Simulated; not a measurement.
# Li2AgB3: one candidate of a structure search, part 2 of 2

Aim: relax a trial structure of Li2AgB3 and see where it ends.

DFT PBE, scalar-relativistic, plane waves, PAW. Earlier steps stand in the parts before.

**4. Full relaxation**

The end of the coarse run is made exact in the group found at a tolerance of 0.06 Å and reduced to its primitive cell.

The input, input.yaml:

```yaml
crystal:
  lattice:
    - [4.0742902513, 0.0, 0.0]
    - [0.0, 4.0742902513, 0.0]
    - [0.0, 0.0, 4.5817928009]
  atoms:
    - { symbol: Li, position: [0.0, 0.0, 0.0] }
    - { symbol: Li, position: [0.5, 0.5, 0.0] }
    - { symbol: Ag, position: [0.5, 0.5, 0.5] }
    - { symbol: B, position: [0.0, 0.5, 0.0] }
    - { symbol: B, position: [0.5, 0.0, 0.0] }
    - { symbol: B, position: [0.0, 0.0, 0.5] }
basis:
  ecutwfc: 420
kpoints:
  mp_grid: { grid: [10, 10, 8] }
hamiltonian:
  xc: pbe
scf:
  occupations: { method: gaussian, width: 0.1 }
output:
  forces: true
  stress: true
  eigenvalues: true
relax:
  adjacent_minimum: "off"
  f_tol: 0.01
  max_steps: 80
  cell: { stress_tol: 0.05 }
```

Run with:

```sh
dft run input.yaml --threads 1 --pin off --max-ram 2048MiB --backend cpu --events-out ev --progress --plain --runs-dir out
```

What it wrote (excerpt; [...] marks lines left out):

```text
Warning: RAYON_NUM_THREADS=1 ignored (pool sized by the plan → 1); use --threads N
[...]
Pseudopotentials: kind: paw
Pseudopotential: Li, paw, valence charge 3, recommended cutoff 420 eV (normal), Li.paw
Pseudopotential: Ag, paw, valence charge 19, recommended cutoff 420 eV (normal), Ag.paw
Pseudopotential: B, paw, valence charge 3, recommended cutoff 420 eV (normal), B.paw
Functional definition: PBE
[...]
Crystal: 6 atoms, lattice volume = 76.057 Å³
Basis set: ecut = 420 eV, 1487 PW (Γ), exchange–correlation on 60×60×64 points (8 copies of the dense FFT grid, shifted against one another)
Bands: 23, of which v1, the nominal top of the filled ones, is band 17 counted from 1 (16 counted from 0)
Symmetry: 16 space group operations
Space group: P4/mmm (ITA 123), of the structure as read, at distance tolerance 4.2e-5 Å
k-points: 105 of 800
[...]
--- Stress (GPa, compression-positive) ---
       -0.006802       0.000000       0.000000
        0.000000      -0.006802      -0.000000
        0.000000      -0.000000       0.006067
  P = ⅓ Tr σ = -0.0025 GPa (-0.025 kbar)
--- Band table (eV; the first three rows and the last of 105) ---
[... band rows left out ...]
[...]
--- Relaxed structure (3 steps of the walk, 3 accepted, 1 SCFs on fresh bases) ---
  F+E_penalty+E_count = -8457.35206984 eV   max|allowed force component| = 6.491e-28 eV/Å   (the final SCF, on the basis selected at the relaxed cell)
  cell:  # Å, volume = 76.3338 Å³
    - [4.075788113895171, 0.0, 0.0]
    - [0.0, 4.075788113895171, 0.0]
    - [0.0, 0.0, 4.595085989526835]
  atoms:
    - { symbol: Li, position: [-7.501393184157085e-38, 1.923434149783868e-39, 0.0] }
    - { symbol: Li, position: [0.5, 0.5, 0.0] }
    - { symbol: Ag, position: [0.5, 0.5, 0.5000000000000001] }
    - { symbol: B, position: [2.4812300532211893e-37, 0.5, 0.0] }
    - { symbol: B, position: [0.5, 1.923434149783866e-39, 0.0] }
    - { symbol: B, position: [-2.3658240042341576e-37, 4.808585374459669e-38, 0.5000000000000001] }
```

Run time: 38 s. Hardware: 1 thread of Arm Neoverse V2, shared host; peak memory 0.44 GiB.

Step by step:

```
step  energy from step 1 (eV/cell)  largest force component (eV/Å)  pressure (GPa)  volume (Å³)
   1                        0.0000                          0.0000            0.16        76.06
   2                       -0.0001                          0.0000            0.07        76.21
   3                       -0.0001                          0.0000            0.00        76.33
   4                       -0.0002                          0.0000            0.00        76.33
```

Step 1 is the start. Step 4 repeats the geometry before it on a plane-wave basis chosen anew for that cell, so its energy need not be comparable with the rows above.

|  | before | after | change |
| --- | --- | --- | --- |
| a (Å) | 4.074 | 4.076 | 0.0 % |
| b (Å) | 4.074 | 4.076 | 0.0 % |
| c (Å) | 4.582 | 4.595 | +0.3 % |
| volume (Å³/atom) | 12.68 | 12.72 | +0.4 % |
| shortest distance (Å) | 2.037 | 2.038 | 0.0 % |
| space group (0.01 Å) | P4/mmm | P4/mmm | same |

Forces and stress were held to the start's 16 operations: a distortion of lower symmetry was not tested.

**5. Outcome**

What follows sums up all 2 parts. Changes of volume or cell count from the first structure of part 1.

| quantity | value |
| --- | --- |
| symmetry at the end (tolerance 0.05 Å) | space group P4/mmm (No. 123) |
| conventional cell | a = 4.076 Å, b = 4.076 Å, c = 4.595 Å, α = 90.00°, β = 90.00°, γ = 90.00° |
| volume | 12.72 Å³/atom |
| energy over the elements | +1.72 eV/atom |
| gap on the mesh | none (metal) |

The space group P4/mmm (No. 123) is kept, and the volume per atom shrinks by 0.8 % from the first guess. The formation energy is positive, so the separate elements lie lower. No finished test with a distortion of lower symmetry is shown, so the end may be a saddle point.
